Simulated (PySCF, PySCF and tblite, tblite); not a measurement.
# C7H8O: telling isomers apart by computed NMR, part 3 of 4

PySCF and tblite. Atoms count from 0. Earlier steps stand in the parts before.

## 15. Shieldings, isomer D, conformer 1: B97-2/pcSseg-1 in chloroform

The job: settings as JSON, then the geometry in Å.

```
{"job": {"xc": "B97-2", "basis": "pcSseg-1", "solvent": "chloroform", "kind": "nmr", "pop": false}, "charge": 0, "multiplicity": 1}
C      3.039708     0.712183    -0.609987
C      1.915834     0.208954     0.224621
C      0.648319     0.123039    -0.183116
C     -0.419624    -0.367789     0.646345
C     -1.683147    -0.450777     0.233990
C     -2.532260    -0.190789    -0.926651
C     -3.555634    -0.643964    -0.180136
O     -2.803268    -0.915766     0.963982
H      2.695625     1.002018    -1.599519
H      3.805537    -0.056880    -0.712853
H      3.506798     1.573270    -0.131588
H      2.177528    -0.101729     1.228117
H      0.378178     0.431168    -1.184133
H     -0.181350    -0.683972     1.652475
H     -2.388835     0.187992    -1.914087
H     -4.611008    -0.818014    -0.231068
```

What it wrote:

```text
coarse grid: 13648 points
cycle   1  E = -346.3869127717  dE =  1.324e+00  |g| = 6.046e-01  |ddm| = 3.815e+00
cycle   2  E = -346.3084656210  dE =  7.845e-02  |g| = 8.803e-01  |ddm| = 1.018e+00
cycle   3  E = -346.4629531436  dE = -1.545e-01  |g| = 1.253e-01  |ddm| = 6.161e-01
cycle   4  E = -346.4664345751  dE = -3.481e-03  |g| = 3.562e-02  |ddm| = 1.199e-01
cycle   5  E = -346.4666939590  dE = -2.594e-04  |g| = 1.427e-02  |ddm| = 3.515e-02
cycle   6  E = -346.4667402036  dE = -4.624e-05  |g| = 4.139e-03  |ddm| = 1.312e-02
cycle   7  E = -346.4667440217  dE = -3.818e-06  |g| = 1.312e-03  |ddm| = 4.066e-03
final grid: 132640 points
cycle   8  E = -346.5180171402  dE = -6.263e-05  |g| = 5.249e-03  |ddm| = 4.740e-02
cycle   9  E = -346.5180093884  dE =  7.752e-06  |g| = 8.264e-03  |ddm| = 8.192e-03
cycle  10  E = -346.5180221009  dE = -1.271e-05  |g| = 5.107e-04  |ddm| = 5.140e-03
cycle  11  E = -346.5180221419  dE = -4.102e-08  |g| = 2.949e-04  |ddm| = 6.061e-04
cycle  12  E = -346.5180221627  dE = -2.084e-08  |g| = 8.173e-05  |ddm| = 2.825e-04
cycle  13  E = -346.5180221643  dE = -1.518e-09  |g| = 2.251e-05  |ddm| = 7.280e-05
cycle  14  E = -346.5180221644  dE = -1.072e-10  |g| = 6.429e-06  |ddm| = 2.080e-05
converged SCF energy = -346.5180221644

GIAO shielding tensors (ppm)
atom      isotropic    diamagn.    paramagn.     s11        s22        s33       span
  0 C      163.391     247.165     -83.774    149.359    156.734    184.080     34.721
  1 C       45.585     256.175    -210.590    -60.833     44.509    153.078    213.911
  2 C       58.866     257.098    -198.231    -43.588     70.027    150.161    193.749
  3 C       73.769     255.652    -181.883      9.505     64.806    146.996    137.491
  4 C       23.853     251.062    -227.209    -55.129     49.950     76.736    131.864
  5 C       80.365     250.776    -170.411     -0.760     93.252    148.604    149.364
  6 C       21.437     256.827    -235.391    -68.071     37.869     94.512    162.583
  7 O      130.363     403.230    -272.866     67.887    115.531    207.672    139.785
  8 H       29.881      29.843       0.038     26.296     29.457     33.889      7.593
  9 H       29.655      27.031       2.625     25.953     27.449     35.565      9.612
 10 H       29.656      27.162       2.494     25.953     27.450     35.565      9.612
 11 H       25.555      33.400      -7.844     23.561     23.814     29.290      5.730
 12 H       25.496      35.120      -9.624     22.987     23.463     30.039      7.052
 13 H       25.882      32.097      -6.215     23.910     24.680     29.057      5.148
 14 H       25.841      31.302      -5.461     24.885     25.195     27.444      2.559
 15 H       24.231      30.308      -6.077     23.739     23.836     25.116      1.377
```

Run time: 26 s. Hardware: 1 thread of AMD EPYC 7R43, shared host.

This run: HOMO -6.05 eV, LUMO -1.29 eV; dipole 1.93 D.

## 16. Single-point energy, isomer D, conformer 1: B3LYP/def2-SVP in chloroform

Changed since step 15:

```diff
@@ -1,2 +1,2 @@
-{"job": {"xc": "B97-2", "basis": "pcSseg-1", "solvent": "chloroform", "kind": "nmr", "pop": false}, "charge": 0, "multiplicity": 1}
+{"job": {"xc": "B3LYP", "basis": "def2-SVP", "solvent": "chloroform", "kind": "sp"}, "charge": 0, "multiplicity": 1}
 C      3.039708     0.712183    -0.609987
```

What it wrote:

```text
coarse grid: 13648 points
cycle   1  E = -346.2622356937  dE =  1.255e+00  |g| = 6.326e-01  |ddm| = 4.491e+00
cycle   2  E = -346.1560904864  dE =  1.061e-01  |g| = 9.615e-01  |ddm| = 1.413e+00
cycle   3  E = -346.3480518334  dE = -1.920e-01  |g| = 1.391e-01  |ddm| = 8.914e-01
cycle   4  E = -346.3525452281  dE = -4.493e-03  |g| = 3.925e-02  |ddm| = 1.668e-01
cycle   5  E = -346.3528589946  dE = -3.138e-04  |g| = 1.720e-02  |ddm| = 4.914e-02
cycle   6  E = -346.3529296602  dE = -7.067e-05  |g| = 4.543e-03  |ddm| = 1.948e-02
cycle   7  E = -346.3529342020  dE = -4.542e-06  |g| = 1.652e-03  |ddm| = 5.686e-03
final grid: 132640 points
cycle   8  E = -346.4274200585  dE = -4.044e-05  |g| = 5.771e-03  |ddm| = 4.066e-02
cycle   9  E = -346.4274133591  dE =  6.699e-06  |g| = 7.974e-03  |ddm| = 1.254e-02
cycle  10  E = -346.4274281770  dE = -1.482e-05  |g| = 1.304e-03  |ddm| = 7.526e-03
cycle  11  E = -346.4274285981  dE = -4.211e-07  |g| = 1.325e-04  |ddm| = 1.355e-03
cycle  12  E = -346.4274286002  dE = -2.112e-09  |g| = 1.098e-04  |ddm| = 2.563e-04
cycle  13  E = -346.4274286031  dE = -2.925e-09  |g| = 2.336e-05  |ddm| = 1.198e-04
cycle  14  E = -346.4274286032  dE = -1.163e-10  |g| = 7.109e-06  |ddm| = 2.620e-05
converged SCF energy = -346.4274286032
```

Run time: 9.9 s. Hardware: 1 thread of AMD EPYC 7R43, shared host.

This run: HOMO -5.96 eV, LUMO -1.28 eV; dipole 1.81 D.

## 17. Shieldings, isomer D, conformer 2: B97-2/pcSseg-1 in chloroform

The job: settings as JSON, then the geometry in Å.

```
{"job": {"xc": "B97-2", "basis": "pcSseg-1", "solvent": "chloroform", "kind": "nmr", "pop": false}, "charge": 0, "multiplicity": 1}
C      2.847300     0.381368     0.131639
C      1.383576     0.125810     0.054352
C      0.712520    -0.045480    -1.086114
C     -0.702229    -0.297637    -1.216649
C     -1.623559    -0.255357    -0.254679
C     -1.850132     0.009169     1.164978
C     -3.148657    -0.250852     0.928480
O     -3.007095    -0.517229    -0.432105
H      3.036675     1.328379     0.637433
H      3.295643     0.415164    -0.858254
H      3.335354    -0.400227     0.714168
H      0.865183     0.073749     0.999948
H      1.256703    -0.010319    -2.021639
H     -1.060850    -0.541995    -2.207962
H     -1.254776     0.292613     2.004217
H     -4.093254    -0.298213     1.430776
```

What it wrote:

```text
coarse grid: 13648 points
cycle   1  E = -346.3794456668  dE =  1.326e+00  |g| = 6.089e-01  |ddm| = 3.811e+00
cycle   2  E = -346.2977773714  dE =  8.167e-02  |g| = 8.921e-01  |ddm| = 1.046e+00
cycle   3  E = -346.4566829381  dE = -1.589e-01  |g| = 1.255e-01  |ddm| = 6.243e-01
cycle   4  E = -346.4601847952  dE = -3.502e-03  |g| = 3.434e-02  |ddm| = 1.196e-01
cycle   5  E = -346.4604271304  dE = -2.423e-04  |g| = 1.336e-02  |ddm| = 3.326e-02
cycle   6  E = -346.4604674117  dE = -4.028e-05  |g| = 3.978e-03  |ddm| = 1.207e-02
cycle   7  E = -346.4604708878  dE = -3.476e-06  |g| = 1.267e-03  |ddm| = 3.773e-03
final grid: 132640 points
cycle   8  E = -346.5118789235  dE = -6.586e-05  |g| = 5.088e-03  |ddm| = 4.473e-02
cycle   9  E = -346.5118712367  dE =  7.687e-06  |g| = 8.094e-03  |ddm| = 7.945e-03
cycle  10  E = -346.5118837384  dE = -1.250e-05  |g| = 5.003e-04  |ddm| = 5.043e-03
cycle  11  E = -346.5118837727  dE = -3.430e-08  |g| = 3.342e-04  |ddm| = 6.488e-04
cycle  12  E = -346.5118837997  dE = -2.702e-08  |g| = 7.168e-05  |ddm| = 3.000e-04
cycle  13  E = -346.5118838008  dE = -1.144e-09  |g| = 2.030e-05  |ddm| = 6.333e-05
cycle  14  E = -346.5118838009  dE = -9.652e-11  |g| = 3.114e-06  |ddm| = 1.546e-05
converged SCF energy = -346.5118838009

GIAO shielding tensors (ppm)
atom      isotropic    diamagn.    paramagn.     s11        s22        s33       span
  0 C      162.979     246.793     -83.813    149.241    155.501    184.197     34.956
  1 C       48.585     258.589    -210.004    -59.214     42.920    162.051    221.265
  2 C       60.539     256.870    -196.331    -45.489     80.370    146.737    192.226
  3 C       78.233     254.226    -175.993      6.403     74.102    154.194    147.791
  4 C       23.822     254.659    -230.837    -58.776     53.388     76.854    135.630
  5 C       79.389     248.353    -168.964     -0.271     94.596    143.841    144.112
  6 C       19.451     256.587    -237.136    -71.253     36.174     93.430    164.683
  7 O      127.737     406.765    -279.027     68.046    114.902    200.264    132.218
  8 H       29.692      28.138       1.554     25.859     27.655     35.561      9.702
  9 H       29.946      28.965       0.981     26.562     29.133     34.143      7.580
 10 H       29.621      27.890       1.732     25.865     27.576     35.423      9.558
 11 H       25.238      36.313     -11.075     22.194     23.280     30.239      8.046
 12 H       25.761      32.660      -6.899     23.880     24.767     28.636      4.755
 13 H       26.271      29.873      -3.602     24.038     25.974     28.801      4.762
 14 H       25.838      31.563      -5.725     24.500     25.234     27.780      3.281
 15 H       24.207      30.691      -6.484     23.610     23.823     25.188      1.578
```

Run time: 25 s. Hardware: 1 thread of AMD EPYC 7R43, shared host.

In short: HOMO -6.04 eV, LUMO -1.51 eV; dipole 2.15 D.

## 18. Single-point energy, isomer D, conformer 2: B3LYP/def2-SVP in chloroform

Changed since step 17:

```diff
@@ -1,2 +1,2 @@
-{"job": {"xc": "B97-2", "basis": "pcSseg-1", "solvent": "chloroform", "kind": "nmr", "pop": false}, "charge": 0, "multiplicity": 1}
+{"job": {"xc": "B3LYP", "basis": "def2-SVP", "solvent": "chloroform", "kind": "sp"}, "charge": 0, "multiplicity": 1}
 C      2.847300     0.381368     0.131639
```

What it wrote:

```text
coarse grid: 13648 points
cycle   1  E = -346.2548528651  dE =  1.258e+00  |g| = 6.363e-01  |ddm| = 4.537e+00
cycle   2  E = -346.1447268512  dE =  1.101e-01  |g| = 9.738e-01  |ddm| = 1.428e+00
cycle   3  E = -346.3418020224  dE = -1.971e-01  |g| = 1.395e-01  |ddm| = 8.942e-01
cycle   4  E = -346.3463284003  dE = -4.526e-03  |g| = 3.795e-02  |ddm| = 1.673e-01
cycle   5  E = -346.3466235224  dE = -2.951e-04  |g| = 1.625e-02  |ddm| = 4.723e-02
cycle   6  E = -346.3466863376  dE = -6.282e-05  |g| = 4.437e-03  |ddm| = 1.827e-02
cycle   7  E = -346.3466905592  dE = -4.222e-06  |g| = 1.662e-03  |ddm| = 5.500e-03
final grid: 132640 points
cycle   8  E = -346.4214488672  dE = -4.255e-05  |g| = 5.836e-03  |ddm| = 4.030e-02
cycle   9  E = -346.4214413331  dE =  7.534e-06  |g| = 8.195e-03  |ddm| = 1.311e-02
cycle  10  E = -346.4214572501  dE = -1.592e-05  |g| = 1.403e-03  |ddm| = 8.062e-03
cycle  11  E = -346.4214577536  dE = -5.035e-07  |g| = 1.617e-04  |ddm| = 1.483e-03
cycle  12  E = -346.4214577576  dE = -4.010e-09  |g| = 1.205e-04  |ddm| = 2.867e-04
cycle  13  E = -346.4214577609  dE = -3.228e-09  |g| = 2.329e-05  |ddm| = 1.187e-04
cycle  14  E = -346.4214577610  dE = -1.053e-10  |g| = 8.227e-06  |ddm| = 2.656e-05
converged SCF energy = -346.4214577610
```

It took 9.8 s on 1 thread of AMD EPYC 7R43, shared host.

Key values: HOMO -5.95 eV, LUMO -1.50 eV; dipole 2.02 D.

## 19. Boltzmann average, isomer D: properties at B97-2/pcSseg-1 in chloroform

The job: settings as JSON, then the geometry in Å.

```
{"job": {"study": "conf", "smiles": "C/C=C/C=C1\\C=CO1", "search": {"seed": 8775, "n_embed": 60, "ff_keep": 14, "window": 2.5, "nmax": 6, "temps": [250, 298.15, 350], "t_ref": 298.15, "order": 0.002}, "level": {"nmr": {"xc": "B97-2", "basis": "pcSseg-1", "solvent": "chloroform"}, "sp": {"xc": "B3LYP", "basis": "def2-SVP", "solvent": "chloroform"}}, "kind": "conf"}, "charge": 0, "multiplicity": 1}
C      3.039708     0.712183    -0.609987
C      1.915834     0.208954     0.224621
C      0.648319     0.123039    -0.183116
C     -0.419624    -0.367789     0.646345
C     -1.683147    -0.450777     0.233990
C     -2.532260    -0.190789    -0.926651
C     -3.555634    -0.643964    -0.180136
O     -2.803268    -0.915766     0.963982
H      2.695625     1.002018    -1.599519
H      3.805537    -0.056880    -0.712853
H      3.506798     1.573270    -0.131588
H      2.177528    -0.101729     1.228117
H      0.378178     0.431168    -1.184133
H     -0.181350    -0.683972     1.652475
H     -2.388835     0.187992    -1.914087
H     -4.611008    -0.818014    -0.231068
```

What it wrote:

```text
conformer  sym    E(xTB)   E(DFT)   G(298.15 K)  weight  dipole/D
    1     Cs      0.000    0.000    0.000   0.9878    1.806
    2     C1      2.043    3.260    2.603   0.0122    2.019

mean shielding (ppm) by class
class atoms           250 K   298.15 K      350 K
  0 C  0            163.389    163.386     163.38
  1 C  1             45.598     45.621     45.666
  2 C  2             58.874     58.887     58.912
  3 C  3             73.788     73.823     73.889
  4 C  4             23.852     23.852     23.852
  5 C  5             80.361     80.353     80.339
  6 C  6             21.428     21.412     21.383
  7 O  7            130.352    130.331    130.292
  8 H  8,9,10        29.731     29.731     29.731
  9 H  11            25.554     25.551     25.547
 10 H  12            25.497     25.499     25.503
 11 H  13            25.884     25.887     25.893
 12 H  14            25.841     25.841     25.841
 13 H  15             24.23      24.23      24.23
```

The search (ETKDG and KDG, MMFF94s, GFN2-xTB) embedded 60 structures, kept 2 distinct ones after the force field and 2 after xTB; 2 were carried on (window 2.5 kcal/mol at the search's own energies). Energies: B3LYP/def2-SVP in chloroform with D3(BJ).

Conformer by conformer (298 K):

| no. | group | mirror pair | ΔE xTB | ΔE DFT | ΔG | weight (%) | μ (D) | C1–C2–C3–C4 (°) | A, B, C (GHz) |
| --- | --- | --- | --- | --- | --- | --- | --- | --- | --- |
| 1 | Cs | no | 0.00 | 0.00 | 0.00 | 98.8 | 1.81 | 180 | 9.36, 0.84, 0.78 |
| 2 | C1 | yes | 2.04 | 3.26 | 2.60 | 1.2 | 2.02 | 8 | 6.36, 1.04, 0.90 |

Energies in kcal/mol. ΔG holds xTB vibrations and rotation, symmetry numbers and mirror pairs.

Weights (%) by temperature:

```
no.  250 K  298 K  350 K
  1   99.6   98.8   97.3
  2    0.4    1.2    2.7
```

Other ways of weighting, at the same temperature:

| scheme | 1 | 2 | mean μ (D) |
| --- | --- | --- | --- |
| DFT free energy | 99 | 1 | 1.81 |
| DFT energy, symmetry counted | 99 | 1 | 1.81 |
| DFT energy alone | 100 | 0 | 1.81 |
| xTB energy, symmetry counted | 94 | 6 | 1.82 |
| xTB free energy | 91 | 9 | 1.82 |
| lowest conformer only | 100 | 0 | 1.81 |
| equal weights | 50 | 50 | 1.91 |
| conformers found from three starts alone | 100 | 0 | 1.81 |

Shifts against references run at the same level (¹H TMS 31.80, ¹³C TMS 186.8 ppm of shielding), by class of atoms, at 298 K:

| atoms | environment | no. 1 | no. 2 | average |
| --- | --- | --- | --- | --- |
| C6 | alkene carbon bearing oxygen | 165.4 | 167.4 | 165.4 |
| C4 | alkene carbon bearing oxygen | 163.0 | 163.0 | 163.0 |
| C1 | alkene CH | 141.2 | 138.2 | 141.2 |
| C2 | alkene CH | 128.0 | 126.3 | 127.9 |
| C3 | β carbon of an enol-ether or enamine type C=C | 113.1 | 108.6 | 113.0 |
| C5 | β carbon of an enol-ether or enamine type C=C | 106.5 | 107.4 | 106.5 |
| C0 | allylic methyl carbon | 23.4 | 23.9 | 23.4 |
| H15 | hydrogen on an alkene carbon bearing oxygen | 7.57 | 7.60 | 7.57 |
| H12 | hydrogen on an alkene CH | 6.31 | 6.04 | 6.30 |
| H11 | hydrogen on an alkene CH | 6.25 | 6.57 | 6.25 |
| H14 | hydrogen on a β carbon of an enol-ether or enamine type C=C | 5.96 | 5.97 | 5.96 |
| H13 | hydrogen on a β carbon of an enol-ether or enamine type C=C | 5.92 | 5.53 | 5.92 |
| H8, H9, H10 | hydrogen on an allylic methyl carbon | 2.07 | 2.05 | 2.07 |
| O7 | ether oxygen | 130.4 (σ) | 127.7 (σ) | 130.3 (σ) |

Effective distances for nuclear Overhauser effects, ⟨r⁻⁶⟩^(−1/6) over all pairs of two classes (Å): H11···H13 2.47; H8···H11 2.65; H8···H12 2.81; H12···H14 2.88; H14···H15 2.96; H11···H12 3.06; H12···H13 3.08; H11···H14 4.60.

## 20. Shieldings, isomer C, conformer 1: KT2/cc-pVDZ

The job: settings as JSON, then the geometry in Å.

```
{"job": {"xc": "KT2", "basis": "cc-pVDZ", "grid": 1, "kind": "nmr", "pop": false}, "charge": 0, "multiplicity": 1}
C     -2.688495    -0.051297    -0.178443
O     -1.640279     0.881635    -0.091757
C     -0.357308     0.420165    -0.069550
C      0.636048     1.396855     0.017487
C      1.966723     1.037105     0.045491
C      2.331696    -0.299479    -0.011964
C      1.349899    -1.267835    -0.097655
C      0.008932    -0.919452    -0.126902
H     -2.630693    -0.638320    -1.101040
H     -2.697738    -0.728241     0.682284
H     -3.606011     0.535211    -0.183662
H      0.333356     2.431231     0.061376
H      2.725471     1.802738     0.112088
H      3.373408    -0.581145     0.009898
H      1.622368    -2.312310    -0.142854
H     -0.734976    -1.697917    -0.194788
```

What it wrote:

```text
final grid: 61216 points
cycle   1  E = -352.6384770975  dE =  1.208e+00  |g| = 6.790e-01  |ddm| = 8.362e+00
cycle   2  E = -352.4661180032  dE =  1.724e-01  |g| = 1.135e+00  |ddm| = 3.220e+00
cycle   3  E = -352.7375369076  dE = -2.714e-01  |g| = 2.124e-01  |ddm| = 1.982e+00
cycle   4  E = -352.7474751381  dE = -9.938e-03  |g| = 5.597e-02  |ddm| = 3.888e-01
cycle   5  E = -352.7480289801  dE = -5.538e-04  |g| = 2.914e-02  |ddm| = 1.186e-01
cycle   6  E = -352.7482555961  dE = -2.266e-04  |g| = 1.039e-02  |ddm| = 6.062e-02
cycle   7  E = -352.7482872272  dE = -3.163e-05  |g| = 2.699e-03  |ddm| = 1.788e-02
cycle   8  E = -352.7482891912  dE = -1.964e-06  |g| = 5.274e-04  |ddm| = 4.717e-03
cycle   9  E = -352.7482892258  dE = -3.465e-08  |g| = 3.618e-04  |ddm| = 1.266e-03
cycle  10  E = -352.7482892653  dE = -3.946e-08  |g| = 6.168e-05  |ddm| = 6.442e-04
cycle  11  E = -352.7482892660  dE = -6.625e-10  |g| = 4.297e-05  |ddm| = 1.586e-04
cycle  12  E = -352.7482892664  dE = -4.500e-10  |g| = 4.362e-06  |ddm| = 7.286e-05
converged SCF energy = -352.7482892664

GIAO shielding tensors (ppm)
atom      isotropic    diamagn.    paramagn.     s11        s22        s33       span
  0 C      145.443     245.595    -100.152    117.946    128.666    189.718     71.771
  1 O      230.582     393.861    -163.278    137.329    270.610    283.808    146.479
  2 C       47.425     257.260    -209.835    -16.827     33.730    125.371    142.198
  3 C       89.965     255.602    -165.636     15.024     79.892    174.979    159.955
  4 C       79.470     252.594    -173.124    -12.632     69.079    181.963    194.596
  5 C       87.519     253.465    -165.946     -2.649     79.076    186.129    188.778
  6 C       79.062     253.782    -174.720    -14.194     69.622    181.757    195.951
  7 C       98.261     260.390    -162.130     21.543     83.890    189.348    167.805
  8 H       27.997      30.575      -2.578     24.735     25.662     33.592      8.857
  9 H       27.998      30.847      -2.848     24.746     25.647     33.603      8.857
 10 H       27.589      28.297      -0.708     23.394     26.390     32.983      9.588
 11 H       24.956      32.077      -7.121     21.491     24.844     28.532      7.042
 12 H       24.562      29.478      -4.916     21.337     25.177     27.172      5.835
 13 H       24.935      29.282      -4.346     21.920     25.637     27.250      5.329
 14 H       24.557      30.949      -6.391     21.301     24.902     27.470      6.169
 15 H       25.304      35.248      -9.944     21.416     24.799     29.696      8.280
```

Run time: 25 s. Hardware: 1 thread of AMD EPYC 7R43, shared host.

This run: HOMO -5.23 eV, LUMO -0.79 eV; dipole 1.29 D.

## 21. Single-point energy, isomer C, conformer 1: HF/cc-pVDZ

Changed since step 20:

```diff
@@ -1,2 +1,2 @@
-{"job": {"xc": "KT2", "basis": "cc-pVDZ", "grid": 1, "kind": "nmr", "pop": false}, "charge": 0, "multiplicity": 1}
+{"job": {"xc": "HF", "basis": "cc-pVDZ", "kind": "sp"}, "charge": 0, "multiplicity": 1}
 C     -2.688495    -0.051297    -0.178443
```

What it wrote:

```text
final grid: 132640 points
cycle   1  E = -344.5021219825  dE =  2.438e+00  |g| = 5.897e-01  |ddm| = 6.859e+00
cycle   2  E = -344.5939091007  dE = -9.179e-02  |g| = 2.567e-01  |ddm| = 1.364e+00
cycle   3  E = -344.6075585790  dE = -1.365e-02  |g| = 8.954e-02  |ddm| = 4.810e-01
cycle   4  E = -344.6095954738  dE = -2.037e-03  |g| = 1.507e-02  |ddm| = 1.924e-01
cycle   5  E = -344.6096638377  dE = -6.836e-05  |g| = 3.552e-03  |ddm| = 3.364e-02
cycle   6  E = -344.6096705446  dE = -6.707e-06  |g| = 1.400e-03  |ddm| = 9.424e-03
cycle   7  E = -344.6096718867  dE = -1.342e-06  |g| = 5.919e-04  |ddm| = 3.912e-03
cycle   8  E = -344.6096721952  dE = -3.085e-07  |g| = 2.577e-04  |ddm| = 1.725e-03
cycle   9  E = -344.6096722810  dE = -8.579e-08  |g| = 1.055e-04  |ddm| = 1.015e-03
cycle  10  E = -344.6096722951  dE = -1.412e-08  |g| = 4.913e-05  |ddm| = 3.861e-04
cycle  11  E = -344.6096722985  dE = -3.426e-09  |g| = 1.785e-05  |ddm| = 2.290e-04
cycle  12  E = -344.6096722988  dE = -3.344e-10  |g| = 3.984e-06  |ddm| = 8.233e-05
converged SCF energy = -344.6096722988
```

Wall time 2.7 s (1 thread of AMD EPYC 7R43, shared host).

Key values: HOMO -8.41 eV, LUMO 3.73 eV; dipole 1.35 D.

(Continued in part 4 of 4.)
